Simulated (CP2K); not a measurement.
# GeSiH4O2 (SMILES [OH][Ge][O][SiH3]) at GFN2-xTB, part 2 of 2

CP2K 2026.2.

**3. The distorted shape**

Contents of job.inp:

```
&GLOBAL
  PROJECT_NAME job
  RUN_TYPE ENERGY
  PRINT_LEVEL MEDIUM
&END GLOBAL

&FORCE_EVAL
  METHOD QUICKSTEP
  &DFT
    &QS
      METHOD XTB
      EPS_DEFAULT 1.0E-10
      &XTB
        GFN_TYPE TBLITE
        &TBLITE
          METHOD GFN2
        &END TBLITE
        CHECK_ATOMIC_CHARGES F
      &END XTB
    &END QS
    &POISSON
      PERIODIC NONE
      POISSON_SOLVER ANALYTIC
    &END POISSON
    &SCF
      SCF_GUESS ATOMIC
      EPS_SCF 1.0E-07
      MAX_SCF 150
      ADDED_MOS 4
      &DIAGONALIZATION
        ALGORITHM STANDARD
      &END DIAGONALIZATION
      &MIXING
        METHOD DIRECT_P_MIXING
        ALPHA 0.4
      &END MIXING
    &END SCF
    &PRINT
      &MOMENTS
        PERIODIC F
        REFERENCE COM
        MAX_MOMENT 1
      &END MOMENTS
      &MO ON
        ENERGIES T
        OCCUPATION_NUMBERS T
        NDIGITS 6
        &EACH
          QS_SCF 0
        &END EACH
        ADD_LAST NUMERIC
      &END MO
      &HIRSHFELD OFF
      &END HIRSHFELD
    &END PRINT
  &END DFT
  &SUBSYS
    &CELL
      ABC 12.7 12.8 10.5
      PERIODIC NONE
    &END CELL
    &COORD
      SCALED T
      O    0.66956614   0.68156250   0.50818576
      Ge   0.68640079   0.55635156   0.43857624
      O    0.56517244   0.50147656   0.49690005
      Si   0.50222756   0.38981250   0.48855719
      H    0.60477087   0.68718750   0.55552862
      H    0.31359921   0.41949797   0.38126186
      H    0.56236142   0.31281250   0.41083338
      H    0.48760551   0.34671094   0.61873814
    &END COORD
  &END SUBSYS
&END FORCE_EVAL
```

Started as:

```console
$ OMP_NUM_THREADS=1 cp2k.psmp -i job.inp > job.out 2>&1
```

Output:

```text
CP2K| version string:                                       CP2K version 2026.2
 CP2K| Input file name                                                   job.inp

 GLOBAL| Basis set file name                                           BASIS_SET
 GLOBAL| Potential file name                                           POTENTIAL
 GLOBAL| Coordinate file name                                      __STD_INPUT__
 GLOBAL| Method name                                                        CP2K
 GLOBAL| Project name                                                        job
 GLOBAL| Run type                                                         ENERGY
 GLOBAL| FFT library                                                       FFTW3
 GLOBAL| Diagonalization library                                       ScaLAPACK
 GLOBAL| Global print level                                               MEDIUM
 GLOBAL| Total number of message passing processes                             1
 GLOBAL| Number of threads for this process                                    1
 GLOBAL| CPU model name                                                  UNKNOWN

 CELL| Volume [angstrom^3]:                                          1706.880000
 CELL| Vector a [angstrom]:      12.700     0.000     0.000   |a| =    12.700000
 CELL| Vector b [angstrom]:       0.000    12.800     0.000   |b| =    12.800000
 CELL| Vector c [angstrom]:       0.000     0.000    10.500   |c| =    10.500000
 CELL| Angle (b,c), alpha [degree]:                                    90.000000
 CELL| Angle (a,c), beta  [degree]:                                    90.000000
 CELL| Angle (a,b), gamma [degree]:                                    90.000000
 CELL| Numerically orthorhombic:                                             YES
 CELL| Periodicity                                                          NONE

 GENERATE|  Preliminary Number of Bonds generated:                             0
 GENERATE|  Achieved consistency in connectivity generation.

                  #####   #####        #     #   #     #       #
                 #     # #     #      #    ##### #     #   # #####  ####
                 #     # #           #       #   ###   #       #   #    #
                 #     #  #####     #        #   #  #  #   #   #   ######
                 #   # #       #   #         #   #   # #   #   #   #
                 #    #  #     #  #          #   #  #  # # #   #    #   #
                  #### #  #####  #           #   ###   ##  #   #     ###

                                   GFN2-xTB
                                 Version 0.0

 xTB| Parameter file                                             xTB1_parameters
 xTB| Basis expansion STO-NG                                                   6
 xTB| Basis expansion STO-NG for Hydrogen                                      4
 xTB| Repulsive pair potential accuracy                               0.1000E-09
 xTB| Repulsive enhancement factor                                      0.000000
 xTB| Halogen interaction potential                                            T
 xTB| Halogen interaction potential cutoff radius                         20.000
 xTB| Nonbonded interactions                                                   F
 xTB| vdW potential type:                                              DFTD3(BJ)
 xTB| D3 Dispersion: Parameter                                         dftd3.dat
 xTB| Huckel constants ks kp kd                        1.850     2.250     2.000
 xTB| Huckel constants ksp k2sh                                  2.080     2.850
 xTB| Mataga-Nishimoto exponent                                            2.000
 xTB| Repulsion potential exponent                                         1.500
 xTB| Coordination number scaling kcn(s) kcn(p) kc     0.006    -0.003    -0.005
 xTB| Electronegativity scaling                                           -0.007
 xTB| Halogen potential scaling kxr kx2                          1.300     0.440
 xTB| SCC mixer:                                                       AUTO
 xTB| tblite accuracy:                                                 1.000E+00
 xTB| tblite SCC mixer damping:                                            0.400
 xTB| tblite SCC mixer iterations:                                           250
 xTB| tblite SCC mixer memory:                                               250
 xTB| tblite SCC mixer solver:                                         GVD
 xTB| tblite SCC mixer omega0:                                         1.000E-02
 xTB| tblite SCC mixer min weight:                                     1.000E+00
 xTB| tblite SCC mixer max weight:                                     1.000E+05
 xTB| tblite SCC mixer weight factor:                                  1.000E-02

 ATOMIC KIND INFORMATION

  1. Atomic kind: O                                     Number of atoms:       2

     Orbital Basis Set                                                 O _STO-4G

       Number of orbital shell sets:                                           2
       Number of orbital shells:                                               2
       Number of primitive Cartesian functions:                                8
       Number of Cartesian basis functions:                                    4
       Number of spherical basis functions:                                    4
       Norm type:                                                              3

     AE Potential information for                                         Oxygen
       Gaussian exponent of the core charge distribution:               3.753049
       Electronic configuration (s p d ...):                       2   4   0   0

[... 111 lines left out ...]
 Number of orbital functions:                                                 30
 Number of independent orbital functions:                                     30

 SCF WAVEFUNCTION OPTIMIZATION

  Step     Update method      Time    Convergence         Total energy    Change
  ------------------------------------------------------------------------------
     1 TBLite/Diag 0.40E+00    0.0     1.78033757        -5.6371389779 -5.64E+00
     2 TBLite/Diag 0.40E+00    0.0     2.01281721        -6.0808501841 -4.44E-01
     3 TBLite/Diag 0.40E+00    0.0     1.43535785       -12.9372775228 -6.86E+00
     4 TBLite/Diag 0.40E+00    0.0     0.17459277       -13.4964051177 -5.59E-01
     5 TBLite/Diag 0.40E+00    0.0     0.18670049       -13.6904957488 -1.94E-01
     6 TBLite/Diag 0.40E+00    0.0     0.06175203       -13.7413993675 -5.09E-02
     7 TBLite/Diag 0.40E+00    0.0     0.15882076       -13.8264159508 -8.50E-02
     8 TBLite/Diag 0.40E+00    0.0     0.03088707       -13.8124280604  1.40E-02
     9 TBLite/Diag 0.40E+00    0.0     0.16739776       -13.8626705048 -5.02E-02
    10 TBLite/Diag 0.40E+00    0.0     0.06759936       -13.8811596168 -1.85E-02
    11 TBLite/Diag 0.40E+00    0.0     0.00808352       -13.8813801437 -2.21E-04
    12 TBLite/Diag 0.40E+00    0.0     0.01328890       -13.8832300379 -1.85E-03
    13 TBLite/Diag 0.40E+00    0.0     0.00700592       -13.8835443364 -3.14E-04
    14 TBLite/Diag 0.40E+00    0.0     0.02481713       -13.8842757914 -7.31E-04
    15 TBLite/Diag 0.40E+00    0.0     0.00269524       -13.8842914188 -1.56E-05
    16 TBLite/Diag 0.40E+00    0.0     0.00782892       -13.8843207233 -2.93E-05
    17 TBLite/Diag 0.40E+00    0.0     0.00054577       -13.8843210649 -3.42E-07
    18 TBLite/Diag 0.40E+00    0.0     0.00082595       -13.8843212708 -2.06E-07
    19 TBLite/Diag 0.40E+00    0.0     0.00012848       -13.8843213032 -3.24E-08
    20 TBLite/Diag 0.40E+00    0.0     0.00008121       -13.8843212913  1.19E-08
    21 TBLite/Diag 0.40E+00    0.0     0.00024766       -13.8843213228 -3.14E-08
    22 TBLite/Diag 0.40E+00    0.0     0.00007157       -13.8843213268 -4.06E-09
    23 TBLite/Diag 0.40E+00    0.0     0.00000852       -13.8843213270 -1.65E-10
    24 TBLite/Diag 0.40E+00    0.0     0.00000136       -13.8843213270 -2.31E-12
    25 TBLite/Diag 0.40E+00    0.0     0.00000091       -13.8843213270 -9.40E-13
    26 TBLite/Diag 0.40E+00    0.0     0.00000020       -13.8843213270 -1.31E-13
    27 TBLite/Diag 0.40E+00    0.0     0.00000008       -13.8843213270 -7.11E-15

  *** SCF run converged in    27 steps ***

  Core Hamiltonian energy:                                    -13.97518499560456
  Repulsive potential energy:                                   0.04900846480457
  Electrostatic energy:                                         0.04770474864035
  Self-consistent dispersion energy:                           -0.00585378859558
  Non-self consistent dispersion energy:                        0.00000424377636
  Correction for halogen bonding:                               0.00000000000000
  Electronic entropic energy:                                  -0.00000000000000
  Fermi energy:                                                -0.31346516325806

  Total energy:                                               -13.88432132697886
  Total energy (extrapolated to T->0):                        -13.88432132697886

 MULLIKEN POPULATION ANALYSIS

  # Atom   Element   Kind        Atomic population                    Net charge
       1     O          1                 6.483764                     -0.483764
       3     O          1                 6.456677                     -0.456677
       2     Ge         2                 3.557030                      0.442970
[... 4 lines of this table left out ...]
       8     H          4                 1.048901                     -0.048901
 # Total charge                          24.000000                      0.000000

 TB_DIPOLE| Dipole type                                             non-periodic
 TB_DIPOLE| Ref. Point [Bohr]      15.04040995      12.74718810       9.23394803
 TB_DIPOLE| Moment [a.u.]           1.24199113      -0.50619664       0.25649449
 TB_DIPOLE| Moment [Debye]          3.15682628      -1.28662340       0.65194389
 TB_DIPOLE| Derivative [a.u.]       0.00000000       0.00000000       0.00000000

 MO| EIGENVALUES AND OCCUPATION NUMBERS
 MO|
 MO|  Index      Eigenvalue [a.u.]        Eigenvalue [eV]             Occupation
 MO|      1              -0.751271             -20.443125               2.000000
 MO|      2              -0.701941             -19.100778               2.000000
 MO|      3              -0.660576             -17.975179               2.000000
[... 26 lines of this table left out ...]
 MO|     30               0.780321              21.233616               0.000000
 MO| Sum:                                                              24.000000
 MO| E(Fermi):           -0.313465 a.u.         -8.529821 eV
 MO| Band gap:            0.069738 a.u.          1.897666 eV

 ENERGY| Total FORCE_EVAL ( QS ) energy [hartree]            -13.884321326978862

 MEMORY| Estimated peak process memory [MiB]                                 139

 -------------------------------------------------------------------------------
 ----                             MULTIGRID INFO                            ----
 -------------------------------------------------------------------------------
 total grid count     :          1122              cutoff [a.u.]            1.00

 -------------------------------------------------------------------------------
 -                                                                             -
 -                                T I M I N G                                  -
 -                                                                             -
 -------------------------------------------------------------------------------
 SUBROUTINE                       CALLS  ASD         SELF TIME        TOTAL TIME
                                MAXIMUM       AVERAGE  MAXIMUM  AVERAGE  MAXIMUM
 CP2K                                 1  1.0    0.002    0.002    0.045    0.045
 qs_energies                          1  2.0    0.000    0.000    0.039    0.039
 scf_env_do_scf                       1  3.0    0.000    0.000    0.036    0.036
 scf_env_do_scf_inner_loop           27  4.0    0.004    0.004    0.036    0.036
 qs_scf_new_mos                      27  5.0    0.000    0.000    0.024    0.024
 calculate_dm_sparse                 28  6.0    0.000    0.000    0.013    0.013
 cp_dbcsr_plus_fm_fm_t               28  7.0    0.000    0.000    0.013    0.013
 dbcsr_multiply_generic              28  8.0    0.001    0.001    0.010    0.010
 qs_ks_update_qs_env                 27  5.0    0.000    0.000    0.006    0.006
 rebuild_ks_matrix                   27  6.0    0.000    0.000    0.005    0.005
 build_tblite_ks_matrix              27  7.0    0.005    0.005    0.005    0.005
 make_m2s                            56  9.0    0.000    0.000    0.005    0.005
 copy_dbcsr_to_fm                    55  6.4    0.000    0.000    0.005    0.005
 eigensolver                         28  6.0    0.001    0.001    0.004    0.004
 qs_diis_b_step                      26  6.0    0.000    0.000    0.004    0.004
 -------------------------------------------------------------------------------

 -------------------------------------------------------------------------------
```

Wall time 0.24 s (1 thread of Arm Neoverse V2, shared host).

**4. Results**

The summary covers parts 1 to 2.

At GFN2-xTB:

| quantity | value |
| --- | --- |
| first shape: total energy | -13.98300 Eh |
| first shape: dipole moment (from atomic charges alone) | 1.22 D |
| first shape: HOMO energy | -11.11 eV |
| first shape: LUMO energy | -6.50 eV |
| first shape: HOMO–LUMO gap | 4.61 eV |
| first shape: dispersion energy | -12.67 kJ/mol |
| distorted shape: total energy | -13.88432 Eh |
| distorted shape: dipole moment (from atomic charges alone) | 3.47 D |
| distorted shape: HOMO energy | -9.53 eV |
| distorted shape: LUMO energy | -7.63 eV |
| distorted shape: HOMO–LUMO gap | 1.90 eV |
| distorted shape: dispersion energy | -15.36 kJ/mol |
| energy change with the Si4–H6 bond stretched from 1.486 to 2.674 Å | 2.685 eV |

**Reading.** One bond (distorted shape) is far stretched, which a spin-restricted single reference describes badly. With the Si4–H6 bond stretched from 1.486 to 2.674 Å the energy rises by 2.69 eV (259 kJ/mol). The first shape isn't relaxed at this level, so the change isn't measured from a minimum. A restricted reference can't describe the breaking bond well at this length. The dipole (first shape) comes from point charges on the atoms alone, without atomic dipoles, so it is partial. The dipole (distorted shape) comes from point charges on the atoms alone, without atomic dipoles, so it is partial.
